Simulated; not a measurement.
Here is a calculation.

The input input.yaml:

```yaml
crystal:
  lattice:
    - [0.0, 2.16965753, 2.16965753]
    - [2.16965753, 0.0, 2.16965753]
    - [2.16965753, 2.16965753, 0.0]
  atoms:
    - { symbol: Fe, position: [0.5, 0.5, 0.5], spin: 3.0 }
    - { symbol: Cu, position: [0.0, 0.0, 0.0], spin: 0.6 }
kpoints:
  mp_grid: { grid: [11, 11, 11] }
scf:
  occupations: { method: fermi_dirac, width: 0.05 }
hamiltonian:
  xc: pbe
  pseudopotentials: { kind: all_electron, lapw: { basis_error: 0.001 } }
magnetization:
  spin_polarized: true
output:
  forces: true
  stress: true
  eigenvalues: true
  populations: true
```

Potentials or basis: all-electron LAPW, scalar-relativistic.

Run with:

```sh
$ dft run input.yaml --threads 2 --pin off --max-ram 6144MiB --backend cpu --events-out ev --progress --plain --runs-dir out
```

Estimate the pressure.

76.8 GPa.

What does it give for the site moments?

Fe +2.45; Cu +0.25 μB.

What does it give for the band gap on the k mesh?

None (metal or under the smearing width).

Predict the net moment.

2.68 μB per cell.

Caveat: the pressure on the cell as given is tens of GPa.

Cost: the PBE single point behind this (2 atoms in its input) needed 24 s of wall time on 2 threads of Arm Neoverse V1, with a peak memory of 0.54 GiB. The host was shared with other jobs. The program was a development build.
